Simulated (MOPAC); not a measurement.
# PM6 run of C3H8Si (SMILES CC(C)[SiH]), part 2 of 2

MOPAC 23.2.5. The steps go on from the part before.

**3. The doublet cation: a structure relaxation at PM6**

Input file input.mop:

```
PM6 CHARGE=1 UHF DOUBLET CYCLES=300 GNORM=0.05 DISP AUX(PRECISION=6) THREADS=1
PM6 optimise

C -0.230158 1 0.893173 1 -1.042517 1
C 0.084025 1 -0.441643 1 -0.390489 1
C 0.888838 1 -0.310199 1 0.923641 1
Si -1.294902 1 -1.506301 1 0.434237 1
H -0.810403 1 0.762029 1 -1.964396 1
H -0.804198 1 1.559603 1 -0.386752 1
H 0.691019 1 1.426666 1 -1.314023 1
H 0.665699 1 -1.061974 1 -1.119815 1
H 0.812429 1 0.700577 1 1.349336 1
H 0.584998 1 -1.034638 1 1.729122 1
H 1.956631 1 -0.498264 1 0.746592 1
H -2.252741 1 -0.483885 1 1.052059 1
```

On the command line:

```console
$ mopac input.mop
```

input.out:

```text
MOPAC v23.2.5
PM6 CALCULATION RESULTS

 *  PM6        - The PM6 Hamiltonian to be used
 *  DOUBLET    - SPIN STATE DEFINED AS A DOUBLET
 *  UHF        - UNRESTRICTED HARTREE-FOCK CALCULATION
 *
 *
 *
 *                 CHARGE ON SYSTEM = +1
 *
 *
 *
 *  THREADS=1  - MULTI-THREADING NOT USED
 *  CYCLES=    - DO A MAXIMUM OF 300 STEPS
 *  GNORM      - EXIT WHEN GRADIENT NORM DROPS BELOW 0.050
 *  AUX        - OUTPUT AUXILIARY INFORMATION
 *  DISP       - PRINT DISPERSION AND HYDROGEN BOND ENERGIES
PM6 CHARGE=1 UHF DOUBLET CYCLES=300 GNORM=0.05 DISP AUX(PRECISION=6) THREADS=1
 PM6 optimise

   ATOM   CHEMICAL          X               Y               Z
  NUMBER   SYMBOL      (ANGSTROMS)     (ANGSTROMS)     (ANGSTROMS)

     1       C         -0.23015800  *   0.89317300  *  -1.04251700  *
     2       C          0.08402500  *  -0.44164300  *  -0.39048900  *
     3       C          0.88883800  *  -0.31019900  *   0.92364100  *
     4      Si         -1.29490200  *  -1.50630100  *   0.43423700  *
     5       H         -0.81040300  *   0.76202900  *  -1.96439600  *
     6       H         -0.80419800  *   1.55960300  *  -0.38675200  *
     7       H          0.69101900  *   1.42666600  *  -1.31402300  *
     8       H          0.66569900  *  -1.06197400  *  -1.11981500  *
     9       H          0.81242900  *   0.70057700  *   1.34933600  *
    10       H          0.58499800  *  -1.03463800  *   1.72912200  *
    11       H          1.95663100  *  -0.49826400  *   0.74659200  *
    12       H         -2.25274100  *  -0.48388500  *   1.05205900  *

          CARTESIAN COORDINATES

    NO.       ATOM           X           Y           Z

     1         C         -0.2302      0.8932     -1.0425
     2         C          0.0840     -0.4416     -0.3905
     3         C          0.8888     -0.3102      0.9236
     4        Si         -1.2949     -1.5063      0.4342
     5         H         -0.8104      0.7620     -1.9644
     6         H         -0.8042      1.5596     -0.3868
     7         H          0.6910      1.4267     -1.3140
     8         H          0.6657     -1.0620     -1.1198
     9         H          0.8124      0.7006      1.3493
    10         H          0.5850     -1.0346      1.7291
    11         H          1.9566     -0.4983      0.7466
    12         H         -2.2527     -0.4839      1.0521

           Empirical Formula: C3 H8 Si  =    12 atoms

      MOLECULAR POINT GROUP   :   C1

 DOUBLET STATE CALCULATION

          UHF CALCULATION, NO. OF ALPHA ELECTRONS =   12
                           NO. OF BETA  ELECTRONS =   11

          Geometry optimization using EF

          DIAGONAL MATRIX USED AS START HESSIAN

 CYCLE:     1 TIME:   0.004 TIME LEFT:  2.00D  GRAD.:    58.840 HEAT:  214.9972
 CYCLE:     2 TIME:   0.004 TIME LEFT:  2.00D  GRAD.:    50.577 HEAT:  212.6803
 CYCLE:     3 TIME:   0.008 TIME LEFT:  2.00D  GRAD.:    48.509 HEAT:  211.9541
 CYCLE:     4 TIME:   0.004 TIME LEFT:  2.00D  GRAD.:    37.475 HEAT:  211.2897
 CYCLE:     5 TIME:   0.004 TIME LEFT:  2.00D  GRAD.:    20.669 HEAT:  210.6914
 CYCLE:     6 TIME:   0.004 TIME LEFT:  2.00D  GRAD.:    14.608 HEAT:  210.4631
 CYCLE:     7 TIME:   0.004 TIME LEFT:  2.00D  GRAD.:    14.946 HEAT:  210.2528
 CYCLE:     8 TIME:   0.004 TIME LEFT:  2.00D  GRAD.:     9.787 HEAT:  209.9233
 CYCLE:     9 TIME:   0.004 TIME LEFT:  2.00D  GRAD.:     9.364 HEAT:  209.8052
 CYCLE:    10 TIME:   0.000 TIME LEFT:  2.00D  GRAD.:     7.165 HEAT:  209.7425
 CYCLE:    11 TIME:   0.004 TIME LEFT:  2.00D  GRAD.:     4.988 HEAT:  209.7106
 CYCLE:    12 TIME:   0.004 TIME LEFT:  2.00D  GRAD.:     4.284 HEAT:  209.6888
 CYCLE:    13 TIME:   0.000 TIME LEFT:  2.00D  GRAD.:     3.235 HEAT:  209.6677
 CYCLE:    14 TIME:   0.004 TIME LEFT:  2.00D  GRAD.:     6.465 HEAT:  209.6395
 CYCLE:    15 TIME:   0.004 TIME LEFT:  2.00D  GRAD.:     3.128 HEAT:  209.6201
 CYCLE:    16 TIME:   0.004 TIME LEFT:  2.00D  GRAD.:     2.159 HEAT:  209.6106
 CYCLE:    17 TIME:   0.000 TIME LEFT:  2.00D  GRAD.:     2.018 HEAT:  209.5927
 CYCLE:    18 TIME:   0.004 TIME LEFT:  2.00D  GRAD.:     2.185 HEAT:  209.5800
 CYCLE:    19 TIME:   0.004 TIME LEFT:  2.00D  GRAD.:     1.780 HEAT:  209.5710
 CYCLE:    20 TIME:   0.004 TIME LEFT:  2.00D  GRAD.:     1.913 HEAT:  209.5578
 CYCLE:    21 TIME:   0.004 TIME LEFT:  2.00D  GRAD.:     1.796 HEAT:  209.5512
 CYCLE:    22 TIME:   0.004 TIME LEFT:  2.00D  GRAD.:     2.264 HEAT:  209.5389
 CYCLE:    23 TIME:   0.000 TIME LEFT:  2.00D  GRAD.:     1.499 HEAT:  209.5337
 CYCLE:    24 TIME:   0.004 TIME LEFT:  2.00D  GRAD.:     1.642 HEAT:  209.5269
 CYCLE:    25 TIME:   0.004 TIME LEFT:  2.00D  GRAD.:     0.854 HEAT:  209.5243
 CYCLE:    26 TIME:   0.004 TIME LEFT:  2.00D  GRAD.:     1.216 HEAT:  209.5227
 CYCLE:    27 TIME:   0.000 TIME LEFT:  2.00D  GRAD.:     0.625 HEAT:  209.5214
 CYCLE:    28 TIME:   0.004 TIME LEFT:  2.00D  GRAD.:     0.544 HEAT:  209.5206
 CYCLE:    29 TIME:   0.004 TIME LEFT:  2.00D  GRAD.:     0.842 HEAT:  209.5188
 CYCLE:    30 TIME:   0.004 TIME LEFT:  2.00D  GRAD.:     1.427 HEAT:  209.5156
 CYCLE:    31 TIME:   0.000 TIME LEFT:  2.00D  GRAD.:     1.788 HEAT:  209.5083
 CYCLE:    32 TIME:   0.016 TIME LEFT:  2.00D  GRAD.:     4.371 HEAT:  209.4802
 CYCLE:    33 TIME:   0.004 TIME LEFT:  2.00D  GRAD.:     3.900 HEAT:  209.4689
 CYCLE:    34 TIME:   0.004 TIME LEFT:  2.00D  GRAD.:     4.032 HEAT:  209.4295
 CYCLE:    35 TIME:   0.000 TIME LEFT:  2.00D  GRAD.:     6.490 HEAT:  209.3923
 CYCLE:    36 TIME:   0.008 TIME LEFT:  2.00D  GRAD.:     9.825 HEAT:  209.3780
 CYCLE:    37 TIME:   0.004 TIME LEFT:  2.00D  GRAD.:     6.592 HEAT:  209.3017
 CYCLE:    38 TIME:   0.004 TIME LEFT:  2.00D  GRAD.:     6.087 HEAT:  209.2821
 CYCLE:    39 TIME:   0.004 TIME LEFT:  2.00D  GRAD.:     3.006 HEAT:  209.2456
 CYCLE:    40 TIME:   0.004 TIME LEFT:  2.00D  GRAD.:     6.830 HEAT:  209.2411
 CYCLE:    41 TIME:   0.004 TIME LEFT:  2.00D  GRAD.:     3.730 HEAT:  209.2225
 CYCLE:    42 TIME:   0.000 TIME LEFT:  2.00D  GRAD.:     1.710 HEAT:  209.2146
 CYCLE:    43 TIME:   0.004 TIME LEFT:  2.00D  GRAD.:     2.527 HEAT:  209.2042
 CYCLE:    44 TIME:   0.004 TIME LEFT:  2.00D  GRAD.:     2.384 HEAT:  209.1905
 CYCLE:    45 TIME:   0.004 TIME LEFT:  2.00D  GRAD.:     3.142 HEAT:  209.1748
 CYCLE:    46 TIME:   0.000 TIME LEFT:  2.00D  GRAD.:     2.177 HEAT:  209.1670
 CYCLE:    47 TIME:   0.004 TIME LEFT:  2.00D  GRAD.:     2.959 HEAT:  209.1379
 CYCLE:    48 TIME:   0.004 TIME LEFT:  2.00D  GRAD.:     1.962 HEAT:  209.1249
 CYCLE:    49 TIME:   0.004 TIME LEFT:  2.00D  GRAD.:     4.103 HEAT:  209.1198
 CYCLE:    50 TIME:   0.004 TIME LEFT:  2.00D  GRAD.:     1.975 HEAT:  209.1084
 CYCLE:    51 TIME:   0.000 TIME LEFT:  2.00D  GRAD.:     1.195 HEAT:  209.1059
 CYCLE:    52 TIME:   0.004 TIME LEFT:  2.00D  GRAD.:     0.817 HEAT:  209.1013
 CYCLE:    53 TIME:   0.004 TIME LEFT:  2.00D  GRAD.:     1.893 HEAT:  209.0936
 CYCLE:    54 TIME:   0.004 TIME LEFT:  2.00D  GRAD.:     1.233 HEAT:  209.0892
 CYCLE:    55 TIME:   0.004 TIME LEFT:  2.00D  GRAD.:     1.984 HEAT:  209.0789
 CYCLE:    56 TIME:   0.004 TIME LEFT:  2.00D  GRAD.:     2.017 HEAT:  209.0756
 CYCLE:    57 TIME:   0.004 TIME LEFT:  2.00D  GRAD.:     1.494 HEAT:  209.0723
 CYCLE:    58 TIME:   0.000 TIME LEFT:  2.00D  GRAD.:     0.925 HEAT:  209.0663
 CYCLE:    59 TIME:   0.004 TIME LEFT:  2.00D  GRAD.:     1.107 HEAT:  209.0619
 CYCLE:    60 TIME:   0.008 TIME LEFT:  2.00D  GRAD.:     1.927 HEAT:  209.0476
 CYCLE:    61 TIME:   0.004 TIME LEFT:  2.00D  GRAD.:     2.012 HEAT:  209.0417
 CYCLE:    62 TIME:   0.004 TIME LEFT:  2.00D  GRAD.:     2.371 HEAT:  209.0269
 CYCLE:    63 TIME:   0.004 TIME LEFT:  2.00D  GRAD.:     1.679 HEAT:  209.0238
 CYCLE:    64 TIME:   0.004 TIME LEFT:  2.00D  GRAD.:     1.736 HEAT:  209.0218
 CYCLE:    65 TIME:   0.004 TIME LEFT:  2.00D  GRAD.:     0.689 HEAT:  209.0185
 CYCLE:    66 TIME:   0.000 TIME LEFT:  2.00D  GRAD.:     0.631 HEAT:  209.0172
 CYCLE:    67 TIME:   0.004 TIME LEFT:  2.00D  GRAD.:     0.912 HEAT:  209.0160
 CYCLE:    68 TIME:   0.004 TIME LEFT:  2.00D  GRAD.:     0.413 HEAT:  209.0151
 CYCLE:    69 TIME:   0.004 TIME LEFT:  2.00D  GRAD.:     0.359 HEAT:  209.0147
 CYCLE:    70 TIME:   0.004 TIME LEFT:  2.00D  GRAD.:     0.447 HEAT:  209.0142
 CYCLE:    71 TIME:   0.000 TIME LEFT:  2.00D  GRAD.:     0.400 HEAT:  209.0139
 CYCLE:    72 TIME:   0.004 TIME LEFT:  2.00D  GRAD.:     2.784 HEAT:  209.0189
 CYCLE:    73 TIME:   0.004 TIME LEFT:  2.00D  GRAD.:     0.664 HEAT:  209.0121
 CYCLE:    74 TIME:   0.004 TIME LEFT:  2.00D  GRAD.:     0.530 HEAT:  209.0113
 CYCLE:    75 TIME:   0.004 TIME LEFT:  2.00D  GRAD.:     0.782 HEAT:  209.0055
 CYCLE:    76 TIME:   0.004 TIME LEFT:  2.00D  GRAD.:     0.533 HEAT:  209.0029
 CYCLE:    77 TIME:   0.004 TIME LEFT:  2.00D  GRAD.:     1.479 HEAT:  209.0016
 CYCLE:    78 TIME:   0.004 TIME LEFT:  2.00D  GRAD.:     0.538 HEAT:  208.9995
 CYCLE:    79 TIME:   0.004 TIME LEFT:  2.00D  GRAD.:     0.363 HEAT:  208.9992
 CYCLE:    80 TIME:   0.004 TIME LEFT:  2.00D  GRAD.:     0.502 HEAT:  208.9990
 CYCLE:    81 TIME:   0.000 TIME LEFT:  2.00D  GRAD.:     0.632 HEAT:  208.9994
 CYCLE:    82 TIME:   0.004 TIME LEFT:  2.00D  GRAD.:     0.369 HEAT:  208.9986
 CYCLE:    83 TIME:   0.004 TIME LEFT:  2.00D  GRAD.:     0.536 HEAT:  208.9981
 CYCLE:    84 TIME:   0.004 TIME LEFT:  2.00D  GRAD.:     0.403 HEAT:  208.9996
 CYCLE:    85 TIME:   0.004 TIME LEFT:  2.00D  GRAD.:     0.321 HEAT:  208.9981
 CYCLE:    86 TIME:   0.004 TIME LEFT:  2.00D  GRAD.:     0.168 HEAT:  208.9978
 CYCLE:    87 TIME:   0.004 TIME LEFT:  2.00D  GRAD.:     0.152 HEAT:  208.9977
 CYCLE:    88 TIME:   0.000 TIME LEFT:  2.00D  GRAD.:     0.177 HEAT:  208.9976
 CYCLE:    89 TIME:   0.004 TIME LEFT:  2.00D  GRAD.:     0.292 HEAT:  208.9974
 CYCLE:    90 TIME:   0.004 TIME LEFT:  2.00D  GRAD.:     0.277 HEAT:  208.9973
 CYCLE:    91 TIME:   0.004 TIME LEFT:  2.00D  GRAD.:     0.343 HEAT:  208.9969
 CYCLE:    92 TIME:   0.004 TIME LEFT:  2.00D  GRAD.:     2.015 HEAT:  209.0041
 CYCLE:    93 TIME:   0.004 TIME LEFT:  2.00D  GRAD.:     0.400 HEAT:  208.9961
 CYCLE:    94 TIME:   0.000 TIME LEFT:  2.00D  GRAD.:     0.453 HEAT:  208.9964
 CYCLE:    95 TIME:   0.004 TIME LEFT:  2.00D  GRAD.:     0.315 HEAT:  208.9962
 CYCLE:    96 TIME:   0.004 TIME LEFT:  2.00D  GRAD.:     0.444 HEAT:  208.9962
 CYCLE:    97 TIME:   0.004 TIME LEFT:  2.00D  GRAD.:     0.111 HEAT:  208.9958
 CYCLE:    98 TIME:   0.000 TIME LEFT:  2.00D  GRAD.:     0.067 HEAT:  208.9958
 CYCLE:    99 TIME:   0.004 TIME LEFT:  2.00D  GRAD.:     0.059 HEAT:  208.9957
 CYCLE:   100 TIME:   0.004 TIME LEFT:  2.00D  GRAD.:     0.057 HEAT:  208.9957
 CYCLE:   101 TIME:   0.000 TIME LEFT:  2.00D  GRAD.:     0.047 HEAT:  208.9957

     GRADIENT =  0.04693 IS LESS THAN CUTOFF =  0.05000

 -------------------------------------------------------------------------------
 PM6 CHARGE=1 UHF DOUBLET CYCLES=300 GNORM=0.05 DISP AUX(PRECISION=6) THREADS=1
 PM6 optimise

     GEOMETRY OPTIMISED USING EIGENVECTOR FOLLOWING (EF).
     SCF FIELD WAS ACHIEVED

                              PM6 CALCULATION

          FINAL HEAT OF FORMATION =        208.99571 KCAL/MOL =     874.43807 KJ/MOL

          TOTAL ENERGY            =     -12451.59636 KCAL/MOL = ELECTRONIC ENERGY + CORE-CORE REPULSION
          ENERGY OF ATOMS         =      12660.59208 KCAL/MOL
                              SUM =        208.99571 KCAL/MOL
          DISPERSION ENERGY       =          0.00000 KCAL/MOL
                              SUM =        208.99571 KCAL/MOL = FINAL HEAT OF FORMATION

          TOTAL ENERGY            =       -539.95232 EV
          ELECTRONIC ENERGY       =      -2029.54945 EV
          CORE-CORE REPULSION     =       1489.59713 EV
          COSMO AREA              =        127.13 SQUARE ANGSTROMS
          COSMO VOLUME            =        121.35 CUBIC ANGSTROMS

          GRADIENT NORM           =          0.04693          =       0.01355 PER ATOM
          IONIZATION POTENTIAL    =         12.626550 EV
          ALPHA SOMO LUMO (EV)    =        -12.627 -6.146
          BETA  SOMO LUMO (EV)    =        -14.505 -6.665
          NO. OF ALPHA ELECTRONS  =         12
          NO. OF BETA  ELECTRONS  =         11
          MOLECULAR WEIGHT        =         72.1817         POINT GROUP:  Cs

          MOLECULAR DIMENSIONS (Angstroms)

            Atom       Atom       Distance
            H    12    H    11     4.43807
            H    10    H     5     4.21619
            H     8    H     9     2.74954

          SCF CALCULATIONS        =        111

          WALL-CLOCK TIME         =      0.359 SECONDS
          COMPUTATION TIME        =      0.355 SECONDS

   ATOM   CHEMICAL          X               Y               Z
  NUMBER   SYMBOL      (ANGSTROMS)     (ANGSTROMS)     (ANGSTROMS)

     1       C         -0.23803831  *   0.76498468  *  -1.02219294  *
     2       C          0.12965472  *  -0.53056816  *  -0.29085307  *
     3       C          0.99537279  *  -0.28940996  *   0.95045493  *
     4      Si         -1.46084490  *  -1.29870725  *   0.29160049  *
     5       H         -0.79610336  *   0.60197889  *  -1.95721056  *
     6       H         -0.78131777  *   1.49828835  *  -0.40489300  *
     7       H          0.68637773  *   1.29226102  *  -1.33108824  *
     8       H          0.70010028  *  -1.19619431  *  -1.00327177  *
     9       H          0.54085505  *   0.37866615  *   1.69945988  *
    10       H          1.32203112  *  -1.21516047  *   1.44901809  *
    11       H          1.93352020  *   0.22118320  *   0.65532602  *
    12       H         -2.38413627  *  -0.62901987  *   1.23105195  *

                             CARTESIAN COORDINATES

   1    C       -0.238038305     0.764984678    -1.022192942
   2    C        0.129654716    -0.530568156    -0.290853074
   3    C        0.995372794    -0.289409959     0.950454933
   4   Si       -1.460844896    -1.298707250     0.291600485
   5    H       -0.796103361     0.601978895    -1.957210557
   6    H       -0.781317773     1.498288354    -0.404893001
   7    H        0.686377730     1.292261024    -1.331088236
   8    H        0.700100281    -1.196194307    -1.003271771
   9    H        0.540855046     0.378666155     1.699459882
  10    H        1.322031124    -1.215160468     1.449018089
  11    H        1.933520204     0.221183201     0.655326022
  12    H       -2.384136269    -0.629019870     1.231051945

           Empirical Formula: C3 H8 Si  =    12 atoms

      MOLECULAR POINT GROUP   :   Cs

          ALPHA EIGENVALUES
 -32.56702 -28.44668 -24.56587 -21.44608 -19.58215 -18.44115 -18.39572 -17.29112
 -16.55809 -16.32693 -15.14705 -12.62655  -6.14634  -4.82627  -4.13940  -3.75108
  -3.45377  -3.42794  -1.41394  -0.83411  -0.34425   0.09087   1.37946   1.66692
   1.67621   1.72806   1.88770   2.66786   2.77329

           BETA EIGENVALUES
 -32.52111 -28.42976 -24.42237 -21.12463 -19.48138 -18.36414 -18.12618 -17.25342
 -16.53984 -16.28104 -14.50457  -6.66531  -5.71005  -4.60534  -3.88421  -3.62894
  -3.36518  -3.33620  -1.12689  -0.43785  -0.25871   0.18098   1.41212   1.67282
   1.68275   1.73037   1.90634   2.67341   2.77834

              NET ATOMIC CHARGES AND DIPOLE CONTRIBUTIONS

  ATOM NO.   TYPE          CHARGE      No. of ELECS.   s-Pop       p-Pop       d-Pop
    1          C          -0.465106        4.4651     1.07741     3.38770
    2          C          -0.334892        4.3349     1.09301     3.24188
    3          C          -0.464913        4.4649     1.07744     3.38748
    4         Si           0.989153        3.0108     1.46983     1.21940     0.32162
    5          H           0.164480        0.8355     0.83552
    6          H           0.167392        0.8326     0.83261
    7          H           0.195787        0.8042     0.80421
    8          H           0.196962        0.8030     0.80304
    9          H           0.167588        0.8324     0.83241
   10          H           0.164253        0.8357     0.83575
   11          H           0.195662        0.8043     0.80434
   12          H           0.023634        0.9764     0.97637
 DIPOLE           X         Y         Z       TOTAL
 POINT-CHG.    -3.825    -2.726     0.931     4.788
 HYBRID         0.466     0.209    -0.180     0.542
 SUM           -3.359    -2.517     0.750     4.264

          ATOMIC ORBITAL ELECTRON POPULATIONS

     Atom    s        px        py        pz      x^2-y^2     xz        z^2       yz        xy
    1  C   1.07741   1.20666   1.04965   1.13138
    2  C   1.09301   1.12750   1.05962   1.05476
    3  C   1.07744   1.13819   1.18114   1.06815
    4 Si   1.46983   0.46934   0.43545   0.31460   0.05835   0.12302   0.01865   0.03983   0.08177
    5  H   0.83552
    6  H   0.83261
    7  H   0.80421
    8  H   0.80304
    9  H   0.83241
   10  H   0.83575
   11  H   0.80434
   12  H   0.97637

                    (SZ)    =    0.500000
                    (S**2)  =    0.754868

          ATOMIC ORBITAL SPIN POPULATIONS

    Atom   Total    s     px     py     pz   x^2-y^2  xz     z^2    yz     xy
         Atomic
    1  C  0.0028  0.000 -0.001 -0.000  0.003
    2  C  0.1741  0.019  0.098  0.045  0.012
    3  C  0.0029  0.000  0.006 -0.000 -0.003
    4 Si  0.7225  0.219 -0.010  0.339  0.044  0.035  0.082  0.002  0.004  0.006
    5  H -0.0000 -0.000
    6  H  0.0005  0.000
    7  H  0.0037  0.004
    8  H -0.0058 -0.006
    9  H  0.0005  0.000
   10  H  0.0000  0.000
   11  H  0.0038  0.004
   12  H  0.0951  0.095

 *                    *
 * JOB ENDED NORMALLY *
 *                    *

 TOTAL JOB TIME:             0.36 SECONDS

 == MOPAC DONE ==
```

It took 0.38 s on 1 thread of Arm Neoverse V1, shared host.

The path in brief:

```
step  energy from the first frame kept (eV)  largest force (eV/Å)
   0                                 0.0000                2.0025
   5                                -0.1966                0.2991
  10                                -0.2293                0.1020
  15                                -0.2336                0.0423
  20                                -0.2362                0.0380
  25                                -0.2374                0.0315
  30                                -0.2380                0.0365
  35                                -0.2437                0.2450
  40                                -0.2504                0.1102
  45                                -0.2528                0.0462
  50                                -0.2555                0.0289
  55                                -0.2568                0.0547
  60                                -0.2583                0.0513
  65                                -0.2593                0.0141
  70                                -0.2595                0.0115
  75                                -0.2599                0.0121
  80                                -0.2601                0.0131
  85                                -0.2602                0.0044
  90                                -0.2602                0.0078
  95                                -0.2602                0.0096
 100                                -0.2602                0.0012
```

After the run. Bond lengths: C1–C2 1.532 Å, C2–C3 1.532 Å, C2–Si4 1.860 Å, C1–H5 1.101 Å, C1–H6 1.102 Å, C1–H7 1.108 Å, C2–H8 1.130 Å, C3–H9 1.102 Å, C3–H10 1.101 Å, C3–H11 1.108 Å, Si4–H12 1.478 Å. Some angles: C1–C2–C3 112.9°, C1–C2–Si4 107.1°, C3–C2–Si4 107.1°, C1–C2–H8 108.6°, C3–C2–H8 108.6°, Si4–C2–H8 112.7°, C2–C1–H5 113.7°, C2–C1–H6 114.4°, C2–C1–H7 109.6°, C2–C3–H9 114.4°.

**4. Summary of results**

What follows sums up all 2 parts.

Level: PM6.

| quantity | value |
| --- | --- |
| run 1, PM6: total energy at the end | -20.10237 Eh |
| run 1, PM6: dipole moment | 1.68 D |
| run 1, PM6: HOMO energy | -7.45 eV |
| run 1, PM6: LUMO energy | -1.42 eV |
| run 1, PM6: HOMO–LUMO gap | 6.03 eV |
| run 1, PM6: heat of formation | 46.2 kcal/mol |
| doublet cation: total energy at the end | -19.84288 Eh |
| doublet cation: HOMO energy (over α and β) | -12.63 eV |
| doublet cation: LUMO energy (over α and β) | -6.67 eV |
| doublet cation: heat of formation | 209.0 kcal/mol |
| doublet cation: ⟨S²⟩ | 0.755 |
| adiabatic ionisation energy (to the doublet cation, no zero-point term) | 7.061 eV |

**Reading.** The adiabatic ionisation energy (to the doublet cation, no zero-point term) is 7.06 eV (681 kJ/mol). The optimisation (run 1, PM6) took 55 steps and changed the energy by -0.264 eV. The optimisation (doublet cation) took 100 steps and changed the energy by -0.260 eV.
